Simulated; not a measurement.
# SiC: the cost of one run

Program: an electronic-structure code. Level of theory: DFT r2SCAN, scalar-relativistic, plane waves, PAW. These are calculated values, not measurements.

27 further runs of the same task are left out: 27 set aside as unsound or not needed.

### Step 1. The starting structure

The structure is trigonal, space group P3m1 (No. 156). Conventional cell: a = 3.173 Å, b = 3.173 Å, c = 28.000 Å, α = 90.00°, β = 90.00°, γ = 120.00°. C (site symmetry 3m) is surrounded by 3 Si at 1.87 Å. Si (site symmetry 3m) has 3 C at 1.87 Å as nearest neighbours.

Structure file:

```xyz
2
Lattice="3.1735 0.0000 0.0000 -1.5867 2.7483 0.0000 0.0000 0.0000 28.0000" Properties=species:S:1:pos:R:3 pbc="T T T"
C     0.0000    1.8322   14.1870
Si    1.5867    0.9161   13.8130
```

### Step 5. Plan of the scan

Atoms count from 1 in the order of the input.

The lattice constant and the buckling of a sheet are varied, nothing relaxed.

The axes are (1) lattice constant a of the sheet (both vectors scaled alike): 8 values from 2.925 to 3.202 Å; (2) buckling: height of C1 above Si2: 8 values from 0.000 to 1.000 Å.

Nothing else is relaxed. Points are written as (first, second).

(The set-up runs are not shown.)

### Step 6. Grid point (3.004 Å, 0.000 Å)

The sheet is isolated along c: the input cuts the Coulomb interaction between periodic copies.

Contents of input.yaml:

```yaml
crystal:
  lattice:
    - [3.004, 0.0, 0.0]
    - [-1.502, 2.601540313, 0.0]
    - [0.0, 0.0, 28.0]
  atoms:
    - { symbol: C, position: [0.3333333333, 0.6666666667, 0.5] }
    - { symbol: Si, position: [0.6666666667, 0.3333333333, 0.5] }
  periodic: [true, true, false]
basis:
  ecutwfc: 500
kpoints:
  mp_grid: { grid: [9, 9, 1] }
hamiltonian:
  xc: r2scan
scf:
  occupations: { method: gaussian, width: 0.02 }
output:
  forces: true
  stress: true
  eigenvalues: true
```

Launch:

```console
> dft run input.yaml --threads 1 --pin off --max-ram 3072MiB --backend cpu --events-out ev --progress --plain --runs-dir out
```

Q: Estimate wall time and peak memory on 1 thread of Arm Neoverse V1, shared host.

About 8.7 s, with a peak of 0.82 GiB.
